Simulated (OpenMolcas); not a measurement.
# SiCl3O (SMILES [O][Si](Cl)(Cl)Cl), step by step, part 2 of 4

OpenMolcas 26.06.

## Step 4: The energy along one coordinate at CASPT2(3,3)/ANO-RCC-VDZP (DKH2, RICD fitting, ipea shift 0.25 Eh, pt2 variant SS) (run 3)

step3.input

```
* Cl3OSi CASPT2
>>> COPY $CurrDir/step2.RasOrb $Project.RasOrb
>>> ForEach K in (1, 2, 3, 4, 5, 6, 7, 8, 9)
&GATEWAY
Coord=$CurrDir/point$K.xyz
Basis=ANO-RCC-VDZP
Group=NoSym
RICD
&SEWARD
&RASSCF
FileOrb=$Project.RasOrb
Spin=2
Nactel=3 0 0
Inactive=35
Ras2=3
OrbListing=Nothing
OrbAppear=Compact
&CASPT2
Imaginary=0.2
Frozen=21
>>> EndDo
```

On the command line:

```
$ export MOLCAS_MEM=1860
$ pymolcas step3.input > step3.log
```

Log:

```text
--- Start Module: gateway ---

                                              &GATEWAY

                       available to each process: 1.9 GB of memory, 1 thread

++    Symmetry information:
      ---------------------

                    Character Table for C1

                             E
                    a        1  x, y, xy, Rz, z, xz, Ry, yz, Rx, I
--

++    Basis set information:
      ----------------------

      Basis set label: O.ANO-RCC...3S2P1D.

      Electronic valence basis set:
      ------------------
      Associated Effective Charge   8.000000 au
      Associated Actual Charge      8.000000 au
      Nuclear Model: Point charge

      Shell  nPrim  nBasis  Cartesian Spherical Contaminant
         s      14       3        X
         p       9       2        X
         d       4       1                 X

      Basis set label: SI.ANO-RCC...4S3P1D.

      Electronic valence basis set:
      ------------------
      Associated Effective Charge  14.000000 au
      Associated Actual Charge     14.000000 au
      Nuclear Model: Point charge

      Shell  nPrim  nBasis  Cartesian Spherical Contaminant
         s      17       4        X
         p      12       3        X
         d       5       1                 X

      Basis set label: CL.ANO-RCC...4S3P1D.

      Electronic valence basis set:
      ------------------
      Associated Effective Charge  17.000000 au
      Associated Actual Charge     17.000000 au
      Nuclear Model: Point charge

      Shell  nPrim  nBasis  Cartesian Spherical Contaminant
         s      17       4        X
         p      12       3        X
         d       5       1                 X
--

++    Molecular structure info:
      -------------------------

                    ************************************************
                    **** Cartesian Coordinates / bohr, angstrom ****
                    ************************************************

     Center  Label                x              y              z                     x              y              z
        1      O1               1.393836      -1.825298       1.775889              0.737586      -0.965906       0.939760
        2      SI2              0.072943      -0.035527       0.077479              0.038600      -0.018800       0.041000
        3      CL3             -2.903564       1.616850       1.796185             -1.536500       0.855600       0.950500
        4      CL4             -1.025743      -2.391448      -2.718749             -0.542800      -1.265500      -1.438700
        5      CL5              2.410535       2.694560      -1.197330              1.275600       1.425900      -0.633600

                    ***************************************
                    *    InterNuclear Distances / bohr    *
                    ***************************************

               1 O1            2 SI2           3 CL3           4 CL4           5 CL5
    1 O1       0.000000
    2 SI2      2.798684        0.000000
    3 CL3      5.506036        3.813646        0.000000
    4 CL4      5.135821        3.817901        6.322760        0.000000
    5 CL5      5.504801        3.813509        6.193726        6.323781        0.000000

                    *******************************************
                    *    InterNuclear Distances / angstrom    *
                    *******************************************

               1 O1            2 SI2           3 CL3           4 CL4           5 CL5
    1 O1       0.000000
    2 SI2      1.481000        0.000000
    3 CL3      2.913669        2.018095        0.000000
    4 CL4      2.717760        2.020346        3.345860        0.000000
    5 CL5      2.913015        2.018022        3.277579        3.346401        0.000000
--

            Nuclear Potential Energy            441.12897358 au

--- Stop Module: gateway /rc=_RC_ALL_IS_WELL_ ---
--- Module gateway spent 1 second ---

--- Start Module: seward ---

                                              &SEWARD

                       available to each process: 1.9 GB of memory, 1 thread

               SEWARD will generate:
                  Multipole Moment integrals up to order  2
                  Kinetic Energy integrals
                  Nuclear Attraction integrals (point charge)
                  One-Electron Hamiltonian integrals
                  Velocity integrals
                  Relativistic Douglas-Kroll-Hess integrals:
                    - Parametrization         : EXP
                    - DKH order of Hamiltonian: 2
                    - DKH order of Properties : 0
                         - multipole moment operators
                         - electric potential operators
                         - contact operators
                  Orbital angular momentum around ( -0.1933   0.2482  -0.2926 )
                  Velocity quadrupole around ( -0.1933   0.2482  -0.2926 )
                  Atomic mean-field integrals
                  RI decomposed two-electron repulsion integrals stored Cholesky style
                   - acCD auxiliary basis
                   - CD Threshold:   1.00E-04

                   Integrals are discarded if absolute value <: 1.00E-14
                   Integral cutoff threshold is set to       <: 1.00E-16

            Nuclear Potential Energy            441.12897358 au

      Basis set specifications :
      Symmetry species         a
      Basis functions           86

--- Stop Module: seward /rc=_RC_ALL_IS_WELL_ ---
--- Module seward spent 3 seconds ---

--- Start Module: rasscf ---

                                              &RASSCF

[... 96 lines left out ...]
      Convergence after 13 iterations
[... 12 lines left out ...]
      conf/sym  111     Coeff  Weight
[... 14 lines left out ...]
      RASSCF energy for state  1                  -1747.40113854
[... 42 lines left out ...]
      Dipole Moment (debye):
[... 135 lines left out ...]
      Imaginary shift                            0.20
[... 49 lines left out ...]
      Total energy:           -1748.0417532321
[... 263 lines left out ...]
                                         RASSCF iterations: Energy and convergence statistics
[... 22 lines left out ...]
      energy=   -1747.432841
[... 11 lines left out ...]
++    Final optimization conditions:
[... 17 lines left out ...]
      Von Neumann Entropy (Root   1) =  0.57045
[... 122 lines left out ...]
 ###    WARNING: User changed nr of frozen orbitals.                         ###
[... 89 lines left out ...]
      Reference energy:       -1747.4328406751
[... 197 lines left out ...]
      Nuclear repulsion energy =  427.71771415
[... 89 lines left out ...]
      printout of CI-coefficients larger than  0.05 for root  1
[... 9 lines left out ...]
      *                                                    Final results                                                     *
[... 19 lines left out ...]
::    RASSCF root number  1 Total energy:  -1747.42818468
[... 111 lines left out ...]
      Spin density orbitals for root   1 are written to the SPDORB.1 file
[... 99 lines left out ...]
  FINAL CASPT2 RESULT:
[... 30 lines left out ...]
::    CASPT2 Root  1     Total energy:  -1748.06698861
[... 256 lines left out ...]
      Note: transformation to natural orbitals
[... 9 lines left out ...]
      Natural orbitals and occupation numbers for root  1
[... 20 lines left out ...]
      Final state energy(ies):
[... 113 lines left out ...]
      Natural orbitals for root   1 are written to the RASORB.1 file
[... 72 lines left out ...]
 Compute H0 matrices for state    1
[... 34 lines left out ...]
      Reference weight:           0.79508
[... 271 lines left out ...]
      Convergence after 14 iterations
[... 12 lines left out ...]
      conf/sym  111     Coeff  Weight
[... 16 lines left out ...]
      RASSCF energy for state  1                  -1747.35615788
[... 42 lines left out ...]
      Dipole Moment (debye):
[... 136 lines left out ...]
      Imaginary shift                            0.20
[... 49 lines left out ...]
      Total energy:           -1747.9874666225
[... 262 lines left out ...]
                                         RASSCF iterations: Energy and convergence statistics
[... 22 lines left out ...]
      energy=   -1747.324579
[... 13 lines left out ...]
++    Final optimization conditions:
[... 17 lines left out ...]
      Von Neumann Entropy (Root   1) =  1.24265
[... 123 lines left out ...]
 ###    WARNING: User changed nr of frozen orbitals.                         ###
[... 87 lines left out ...]
      Reference energy:       -1747.3245791291
[... 198 lines left out ...]
      Nuclear repulsion energy =  392.82523617
[... 89 lines left out ...]
      printout of CI-coefficients larger than  0.05 for root  1
[... 11 lines left out ...]
      *                                                    Final results                                                     *
[... 19 lines left out ...]
::    RASSCF root number  1 Total energy:  -1747.31243018
[... 113 lines left out ...]
      Spin density orbitals for root   1 are written to the SPDORB.1 file
[... 96 lines left out ...]
  FINAL CASPT2 RESULT:
[... 30 lines left out ...]
::    CASPT2 Root  1     Total energy:  -1747.92555716
[... 256 lines left out ...]
      Note: transformation to natural orbitals
[... 10 lines left out ...]
      Natural orbitals and occupation numbers for root  1
[... 20 lines left out ...]
      Final state energy(ies):
[... 115 lines left out ...]
      Natural orbitals for root   1 are written to the RASORB.1 file
[... 72 lines left out ...]
 Compute H0 matrices for state    1
[... 32 lines left out ...]
      Reference weight:           0.79977
[... 271 lines left out ...]
      Convergence after  8 iterations
[... 12 lines left out ...]
      conf/sym  111     Coeff  Weight
[... 16 lines left out ...]
      RASSCF energy for state  1                  -1747.30894418
[... 42 lines left out ...]
      Dipole Moment (debye):
[... 65 lines left out ...]
      NBO located      0.999 non-bonded electrons on atom CL4
      NBO located      1.000 non-bonded electrons on atom CL4
      NBO located      1.000 non-bonded electrons on atom CL4
      NBO located      1.000 non-bonded electrons on atom CL4
      NBO located      1.000 non-bonded electrons on atom CL4
      NBO located      1.018 non-bonded electrons on atom CL5
      NBO located      0.999 non-bonded electrons on atom CL5
      NBO located      1.000 non-bonded electrons on atom CL5
      NBO located      1.000 non-bonded electrons on atom CL5
      NBO located      1.000 non-bonded electrons on atom CL5
      NBO located      1.000 non-bonded electrons on atom CL5
      The remaining   13.384 electrons are to be considered as diffuse
--

--

      Average orbitals are written to the RASORB file
      Natural orbitals for root   1 are written to the RASORB.1 file
      Spin density orbitals for root   1 are written to the SPDORB.1 file

--- Stop Module: rasscf /rc=_RC_ALL_IS_WELL_ ---
--- Module rasscf spent 3 seconds ---

--- Start Module: caspt2 ---

                                              &CASPT2

                       available to each process: 1.9 GB of memory, 1 thread

 ###############################################################################
 ###    WARNING: User changed nr of frozen orbitals.                         ###
 ###############################################################################

++    Wave function specifications:
      -----------------------------

      Number of closed shell electrons          28
      Number of electrons in active shells       3
      Max number of holes in RAS1 space          0
      Max number of electrons in RAS3 space      0
      Number of inactive orbitals               14
      Number of active orbitals                  3
      Number of secondary orbitals              48
      Spin quantum number                      0.5
      State symmetry                             1
      Number of CSFs                             8
      Number of CASSCF root(s) available         1
      CASPT2 state passed to geometry opt.       1
      A file JOBMIX will be created
      This is a CASSCF or RASSCF reference function
--

++    Orbital specifications:
      -----------------------

      Symmetry species                           1
                                                 a
      Frozen orbitals                           21
      Inactive orbitals                         14
      Active orbitals                            3
      Secondary orbitals                        48
      Deleted orbitals                           0
      Number of basis functions                 86
--

++    CASPT2 specifications:
      ----------------------

      Type of calculation                        SS-CASPT2
      Fock operator                              state-specific
      IPEA shift                                 0.25
      Real shift                                 0.00
      Imaginary shift                            0.20
      The input orbitals will be transformed to quasi-canonical
--

--------------------------------------------------------------------------------
 Estimated memory requirements:
  POLY3 :                   250248
  RHS:                      513860
  SIGMA :                   496960
  PRPCTL:                        0
 Available workspace:    232486838

++ CASPT2 computation for group   1

********************************************************************************
 Multi-State initialization phase begins for group   1
--------------------------------------------------------------------------------
********************************************************************************
 Compute H0 matrices for state    1
--------------------------------------------------------------------------------
--------------------------------------------------------------------------------
 H0 matrices have been computed.

********************************************************************************
  CASPT2 EQUATION SOLUTION
--------------------------------------------------------------------------------

  Total nr of CASPT2 parameters:
   Before reduction:      376233
   After  reduction:      369930

 Variance of |WF0>:       1.6070843844

 The contributions to the second order correlation energy in atomic units.
-----------------------------------------------------------------------------------------------------------------------------
  IT.      VJTU        VJTI        ATVX        AIVX        VJAI        BVAT        BJAT        BJAI        TOTAL       RNORM
-----------------------------------------------------------------------------------------------------------------------------
   1    -0.000001   -0.000004   -0.000006   -0.023763   -0.025117   -0.006957   -0.062700   -0.484699   -0.603247    0.002139
   2    -0.000001   -0.000004   -0.000006   -0.023812   -0.025130   -0.006989   -0.062847   -0.484722   -0.603512    0.000155
   3    -0.000001   -0.000004   -0.000006   -0.023814   -0.025130   -0.006989   -0.062848   -0.484720   -0.603512    0.000027
   4    -0.000001   -0.000004   -0.000006   -0.023814   -0.025130   -0.006989   -0.062847   -0.484720   -0.603510    0.000004
-----------------------------------------------------------------------------------------------------------------------------

  FINAL CASPT2 RESULT:

      Reference energy:       -1747.3089441756
      E2 (Non-variational):      -0.6035101244
      Shift correction:          -0.0045363126
      E2 (Variational):          -0.6080464370
      Total energy:           -1747.9169906126
      Residual norm:              0.0000003743
      Reference weight:           0.80006

      Contributions to the CASPT2 correlation energy
      Active & Virtual Only:         -0.0069947164
      One Inactive Excited:          -0.0866617951
      Two Inactive Excited:          -0.5098536129

++ Denominators, etc.
--------------------------------------------------------------------------------------------------------------
 Report on small energy denominators, large coefficients, and large energy contributions.
CASE  SYMM ACTIVE-MIX  NON-ACTIVE INDICES          DENOMINATOR     RHS VALUE       COEFFICIENT     CONTRIBUTION
VJTU     1  Mu1.0001  In1.030                       0.28802322     -0.00000050      0.00000309     -0.00000000
VJTU     1  Mu1.0001  In1.031                       0.26129081     -0.00000081      0.00000510     -0.00000000
VJTU     1  Mu1.0001  In1.032                       0.25924996     -0.00000000      0.00000001     -0.00000000
[... 23 lines of this table left out ...]
BJAIP    1  Se1.086 In1.029 Se1.086 In1.029         5.37407289      0.13650421     -0.02536538     -0.00346248
--

   (Skipping property calculation,
    use PROP keyword to activate)
--

  Total CASPT2 energies:
::    CASPT2 Root  1     Total energy:  -1747.91699061

  A NEW JOBIPH FILE NAMED 'JOBMIX' IS PREPARED.
********************************************************************************
--- Stop Module: caspt2 /rc=_RC_ALL_IS_WELL_ ---
--- Module caspt2 spent 1 second ---

>>> END FOREACH

.##################.
.# Happy landing! #.
.##################.

    Timing: Wall=106.10 User=97.88 System=7.25
```

It took 1.8 min on 1 thread of Intel Xeon Platinum 8259CL at 2.50GHz (Skylake/Cascade Lake), shared host; peak memory 0.085 GiB.

The scan, from its lowest point:

```csv
Si2–O1 (Å),energy (kJ/mol)
1.481,80.6
1.645,0.0
1.810,14.3
2.056,98.5
2.385,223.1
2.797,331.6
3.290,385.7
3.948,403.3
4.935,408.2
```

(Continued in part 3 of 4.)
